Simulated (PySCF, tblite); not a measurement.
# C₆H₇ClN₂O: geometry, infrared bands and NMR shifts

Wanted: the infrared bands and NMR shifts of C₆H₇ClN₂O (`CC(=O)c1cn(C)nc1Cl`), by calculation.

Computed with tblite 0.8.0 and PySCF 2.14.0, with density-fitted response routines of our own, on a single molecule in the gas phase. Atoms count from 0, in the outputs and in this text.

## (1) Starting geometry

17 atoms, charge 0, multiplicity 1; geometry from: force field or distance geometry start.

Bonds of the start (Å): C0–C1 1.50, C1–O2 1.22, C1–C3 1.46, C3–C4 1.38, C4–N5 1.36, N5–C6 1.45, N5–N7 1.33, N7–C8 1.34, C8–Cl9 1.70, C8–C3 1.43, C0–H10 1.09, C0–H11 1.09, C0–H12 1.11, C4–H13 1.09, C6–H14 1.09, C6–H15 1.09, C6–H16 1.09.

## (2) Geometry optimisation with GFN2-xTB

Job settings and geometry (Å):

```
{"job": {"kind": "relax", "xc": "GFN2-xTB", "basis": "xTB"}, "charge": 0, "multiplicity": 1}
C     -3.022000    -0.028700     0.078200
C     -1.768900     0.787500    -0.023900
O     -1.828600     2.000700    -0.161500
C     -0.467500     0.134600     0.064600
C      0.744400     0.794200     0.004300
N      1.716000    -0.144700     0.114900
C      3.148100     0.076300     0.094200
N      1.248600    -1.383400     0.272600
C     -0.078400    -1.227600     0.242600
Cl    -1.076300    -2.594400     0.409400
H     -3.091500    -0.528500     1.046700
H     -3.083200    -0.750100    -0.738700
H     -3.899000     0.643000     0.002600
H      0.972900     1.846600    -0.134100
H      3.558300    -0.264300     1.050200
H      3.348500     1.140100    -0.019900
H      3.571600    -0.489200    -0.732500
```

Command:

```console
OMP_NUM_THREADS=1 python probes_run.py task.json out
```

The driver reads the jobs from task.json and runs them one after another.

The log of the run:

```text
step      E/eV     max force
  0    -840.02877    1.612
  1    -840.08470    0.875
  2    -840.09751    0.462
  3    -840.10342    0.193
  4    -840.10808    0.187
  5    -840.11113    0.165
  6    -840.11286    0.137
  7    -840.11411    0.075
  8    -840.11490    0.072
  9    -840.11583    0.080
 10    -840.11688    0.097
 11    -840.11790    0.093
 12    -840.11870    0.080
 13    -840.11928    0.075
 14    -840.11972    0.076
 15    -840.12003    0.059
 16    -840.12026    0.045
 17    -840.12049    0.046
 18    -840.12073    0.035
 19    -840.12093    0.030
 20    -840.12108    0.034
 21    -840.12121    0.033
 22    -840.12134    0.035
 23    -840.12148    0.029
 24    -840.12160    0.022
 25    -840.12170    0.023
 26    -840.12178    0.021
 27    -840.12184    0.019
 28    -840.12189    0.015
 29    -840.12194    0.015
 30    -840.12196    0.013
 31    -840.12198    0.011
 32    -840.12199    0.011
 33    -840.12201    0.012
 34    -840.12202    0.010
 35    -840.12204    0.007
```

Step by step: (not every step is listed)

```tsv
step	energy from step 0 (eV)	largest force (eV/Å)
0	0.0000	1.6117
1	-0.0559	0.8750
2	-0.0687	0.4620
3	-0.0747	0.1932
4	-0.0793	0.1869
5	-0.0824	0.1651
6	-0.0841	0.1366
7	-0.0853	0.0746
8	-0.0861	0.0721
10	-0.0881	0.0973
12	-0.0899	0.0805
14	-0.0910	0.0758
16	-0.0915	0.0446
18	-0.0920	0.0345
20	-0.0923	0.0341
22	-0.0926	0.0355
24	-0.0928	0.0220
26	-0.0930	0.0214
28	-0.0931	0.0145
30	-0.0932	0.0128
31	-0.0932	0.0106
32	-0.0932	0.0112
33	-0.0932	0.0116
34	-0.0933	0.0098
35	-0.0933	0.0071
```

Close pairs (by a distance rule), those that changed most:

```tsv
bond	before (Å)	after (Å)	change (Å)
C4–N5	1.356	1.335	-0.021
C0–H12	1.107	1.087	-0.020
N7–C8	1.336	1.319	-0.018
N5–C6	1.449	1.435	-0.015
C4–H13	1.086	1.071	-0.015
C3–C4	1.381	1.393	+0.012
C3–C8	1.428	1.418	-0.010
C1–O2	1.222	1.212	-0.010
```

The end geometry stands in the next job.

## (3) Infrared spectrum with GFN2-xTB

Job settings and geometry (Å):

```
{"job": {"kind": "ir", "xc": "GFN2-xTB", "basis": "xTB"}, "charge": 0, "multiplicity": 1}
C     -3.003010    -0.033301     0.081121
C     -1.778352     0.832813    -0.021215
O     -1.836249     2.034487    -0.171189
C     -0.481079     0.152891     0.069727
C      0.750116     0.799704    -0.003224
N      1.705799    -0.124126     0.117128
C      3.127983     0.062973     0.102096
N      1.197064    -1.347543     0.265607
C     -0.113982    -1.205597     0.240414
Cl    -1.106234    -2.571332     0.403974
H     -3.005212    -0.561760     1.031761
H     -2.999982    -0.775034    -0.714375
H     -3.892452     0.586204     0.002250
H      0.953993     1.843349    -0.131682
H      3.557129    -0.293850     1.039240
H      3.349539     1.120099    -0.024946
H      3.567931    -0.507947    -0.716759
```

The log of the run:

```text
mode    cm-1     km/mol
  1     -36.8      0.04
  2      41.8      8.11
  3     134.0      0.32
  4     156.3      5.99
  5     181.4      7.55
  6     191.8      0.81
  7     211.2      3.35
  8     299.9      0.36
  9     310.2      1.86
 10     381.4      5.79
 11     452.5      1.49
 12     538.1      0.41
 13     554.7      2.00
 14     607.0      0.18
 15     615.0     13.34
 16     662.8      6.49
 17     752.5      6.74
 18     804.4      8.58
 19     979.8     13.61
 20     989.2     19.91
 21    1028.2     13.86
 22    1037.1     13.06
 23    1055.4     41.68
 24    1099.6      0.49
 25    1107.7     16.97
 26    1211.1    130.33
 27    1326.2      1.84
 28    1355.6     41.00
 29    1369.1     41.65
 30    1396.2      3.65
 31    1418.0      9.27
 32    1435.5     11.04
 33    1447.2     12.31
 34    1453.5     51.04
 35    1453.5     32.45
 36    1482.9     55.03
 37    1515.2    216.82
 38    1719.7    383.90
 39    2998.1      4.79
 40    3013.3     11.46
 41    3029.4      8.47
 42    3036.0      8.59
 43    3046.8      6.22
 44    3056.7     20.38
 45    3182.2      0.24
```

The strongest bands and the atoms that carry them (share of the mass-weighted mode):

```tsv
cm⁻¹	km/mol	atoms
1055	41.7	H15 20 %, H13 14 %, C6 11 %, C8 10 %
1211	130.3	C1 44 %, C8 14 %, C4 12 %
1356	41.0	C3 43 %, C8 27 %, C4 13 %
1369	41.6	H10 27 %, H11 27 %, H12 20 %, C0 19 %
1454	51.0	H14 18 %, H16 18 %, H12 17 %, H10 14 %
1483	55.0	C3 22 %, N5 21 %, H14 16 %, H16 16 %
1515	216.8	C4 34 %, N5 23 %, C3 18 %, C8 13 %
1720	383.9	C1 61 %, O2 37 %
```

## (4) NMR shieldings: PBE0/pcSseg-1

Same as in step 3 but for these lines:

```diff
@@ -1,2 +1,2 @@
-{"job": {"kind": "ir", "xc": "GFN2-xTB", "basis": "xTB"}, "charge": 0, "multiplicity": 1}
+{"job": {"kind": "nmr", "xc": "PBE0", "basis": "pcSseg-1"}, "charge": 0, "multiplicity": 1}
 C     -3.003010    -0.033301     0.081121
```

Method: GIAO PBE0/pcSseg-1 NMR shielding, non-relativistic, gas phase.

The log of the run:

```text
coarse grid: 15696 points
cycle   1  E = -876.8419357961  dE =  2.015e+00  |g| = 8.747e-01  |ddm| = 4.098e+00
cycle   2  E = -876.3717912189  dE =  4.701e-01  |g| = 1.756e+00  |ddm| = 3.682e+00
cycle   3  E = -876.9939070030  dE = -6.221e-01  |g| = 1.962e-01  |ddm| = 2.921e+00
cycle   4  E = -877.0003365131  dE = -6.430e-03  |g| = 1.066e-01  |ddm| = 2.463e-01
cycle   5  E = -877.0024131338  dE = -2.077e-03  |g| = 3.685e-02  |ddm| = 9.841e-02
cycle   6  E = -877.0026956897  dE = -2.826e-04  |g| = 9.546e-03  |ddm| = 3.289e-02
cycle   7  E = -877.0027128765  dE = -1.719e-05  |g| = 3.931e-03  |ddm| = 1.103e-02
cycle   8  E = -877.0027159879  dE = -3.111e-06  |g| = 1.083e-03  |ddm| = 4.342e-03
final grid: 149792 points
cycle   9  E = -877.0687797298  dE = -3.229e-05  |g| = 1.276e-02  |ddm| = 4.449e-02
cycle  10  E = -877.0687007239  dE =  7.901e-05  |g| = 2.398e-02  |ddm| = 3.466e-02
cycle  11  E = -877.0688113580  dE = -1.106e-04  |g| = 2.574e-03  |ddm| = 2.567e-02
cycle  12  E = -877.0688126495  dE = -1.291e-06  |g| = 4.902e-04  |ddm| = 2.691e-03
cycle  13  E = -877.0688126914  dE = -4.192e-08  |g| = 2.666e-04  |ddm| = 6.600e-04
cycle  14  E = -877.0688127067  dE = -1.530e-08  |g| = 5.056e-05  |ddm| = 2.491e-04
cycle  15  E = -877.0688127071  dE = -4.441e-10  |g| = 2.379e-05  |ddm| = 7.232e-05
converged SCF energy = -877.0688127071

GIAO shielding tensors (ppm)
atom      isotropic    diamagn.    paramagn.     s11        s22        s33       span
  0 C      153.593     253.234     -99.641    140.015    140.808    179.956     39.942
  1 C       -7.544     239.906    -247.451    -99.330    -26.237    102.935    202.265
  2 O     -289.191     401.209    -690.400   -830.523   -365.616    328.567   1159.090
  3 C       59.803     266.540    -206.738     11.859     39.101    128.448    116.589
  4 C       46.348     252.449    -206.100    -21.164     34.802    125.407    146.571
  5 N       41.836     336.898    -295.062    -82.678     66.242    141.943    224.621
  6 C      146.539     242.406     -95.868    124.413    128.471    186.731     62.318
  7 N      -74.440     324.320    -398.760   -275.187    -77.459    129.325    404.512
  8 C       37.552     247.902    -210.350    -38.079     56.992     93.743    131.822
  9 Cl     755.632    1147.488    -391.856    546.984    763.096    956.815    409.830
 10 H       28.930      29.821      -0.891     24.658     30.840     31.292      6.634
 11 H       28.936      29.952      -1.016     24.676     30.817     31.316      6.640
 12 H       29.480      27.289       2.191     25.748     27.775     34.917      9.169
 13 H       23.899      34.316     -10.416     20.506     24.411     26.781      6.275
 14 H       27.637      27.392       0.245     23.413     25.812     33.685     10.272
 15 H       28.156      28.342      -0.187     23.436     27.568     33.462     10.026
 16 H       27.635      27.571       0.064     23.419     25.797     33.689     10.271
```

Run time: 1.8 min. Hardware: 1 thread, shared host.

Shifts follow as δ = σ(reference) − σ, with reference shieldings (ppm) from runs at the same level and on the same kind of geometry: 1H TMS 31.72, 13C TMS 186.9, 15N NH3 267.7, 17O H2O 336.1, 35Cl HCl 950. The references are single molecules in the gas phase, so shifts against H2O, NH3 or PH3 are not on the usual liquid scales. Atoms listed in one row are averaged.

```tsv
atoms	environment	σ (ppm)	δ (ppm)	δ scaled to CDCl3
C1	ketone carbonyl carbon	-7.5	194.5	187.9
C8	aromatic carbon bearing chlorine	37.6	149.4	143.9
C4	aromatic CH next to a ring nitrogen	46.3	140.6	135.3
C3	substituted aromatic carbon	59.8	127.1	122.2
C6	methyl carbon bonded to N	146.5	40.4	37.5
C0	methyl carbon α to a carbonyl	153.6	33.3	30.6
H13	hydrogen on an aromatic CH next to a ring nitrogen	23.90	7.82	7.48
H14, H15, H16	hydrogen on a methyl carbon bonded to N	27.81	3.91	3.79
H10, H11, H12	hydrogen on a methyl carbon α to a carbonyl	29.12	2.60	2.56
O2	ketone oxygen	-289.2	625.3	–
N7	pyridine-type nitrogen of an azole	-74.4	342.2	–
N5	pyrrole-type ring nitrogen	41.8	225.9	–
Cl9	chlorine bonded to C	756	194	–
```

The scaled column applies a straight-line fit of computed shieldings to shifts measured in CDCl3, with any fitted terms for Cl, Br or S neighbours (root-mean-square error 0.16 ppm for H, 1.9 ppm for C).

Charges from the same density, by scheme (e):

```tsv
atoms	Mulliken	IAO	Hirshfeld	ESP fit
C0	-0.26	-0.48	-0.13	-0.46
C1	0.28	0.38	0.15	0.62
O2	-0.38	-0.44	-0.25	-0.50
C3	-0.46	-0.16	-0.07	-0.15
C4	0.41	-0.06	0.00	-0.38
N5	-0.45	0.07	0.06	0.63
C6	-0.01	-0.31	-0.05	-0.59
N7	-0.25	-0.26	-0.16	-0.53
C8	0.26	0.05	0.04	0.19
Cl9	-0.08	0.02	0.02	-0.03
```

Mayer bond orders: C0–C1 1.05, C1–O2 1.99, C1–C3 0.94, C3–C4 1.38, C4–N5 1.16, N5–C6 0.91, N5–N7 1.17, N7–C8 1.50, C8–Cl9 1.08, C8–C3 1.18.

Ring of atoms C3, C4, N5, N7, C8: NICS(0) -12.1, NICS(1) -10.6, NICS(1)zz -24.7 ppm.

## (5) What came out

| quantity | value |
| --- | --- |
| strongest single infrared mode (GFN2-xTB) | 1720 cm⁻¹, 384 km/mol |
| zero-point energy (GFN2-xTB) | 77.4 kcal/mol |
| 13C shifts against TMS (PBE0/pcSseg-1) | 194.5, 149.4, 140.6, 127.1, 40.4, 33.3 ppm |
| 1H shifts against TMS (PBE0/pcSseg-1) | 7.82, 3.91, 2.60 ppm |
| 17O shifts against H2O (PBE0/pcSseg-1) | 625.3 ppm |
| 15N shifts against NH3 (PBE0/pcSseg-1) | 342.2, 225.9 ppm |
| 35Cl shifts against HCl (PBE0/pcSseg-1) | 194 ppm |

The optimisation took 35 steps and gained 0.093 eV; among the bonded pairs, C4–N5 (with another pair as far) changed most, from 1.356 to 1.335 Å. The lowest mode is imaginary (37i cm⁻¹), so the xTB geometry is not a minimum. The strongest single mode, at 1720 cm⁻¹, moves mainly C1 and O2. Unscaled tight-binding wavenumbers are off by several per cent, some by more. Its intensities can rank the bands wrongly. The most deshielded carbon is C1 (ketone carbonyl carbon), at 194.5 ppm: low-lying n→π* states of the double bond to the heteroatom give a large paramagnetic term (-247 ppm). At PBE0/pcSseg-1: The widest tensor belongs to O2: span 1159 ppm, with a paramagnetic part of -690 ppm. NICS(1)zz of -25 ppm above the planar ring from C3 marks a diatropic (aromatic) ring current.
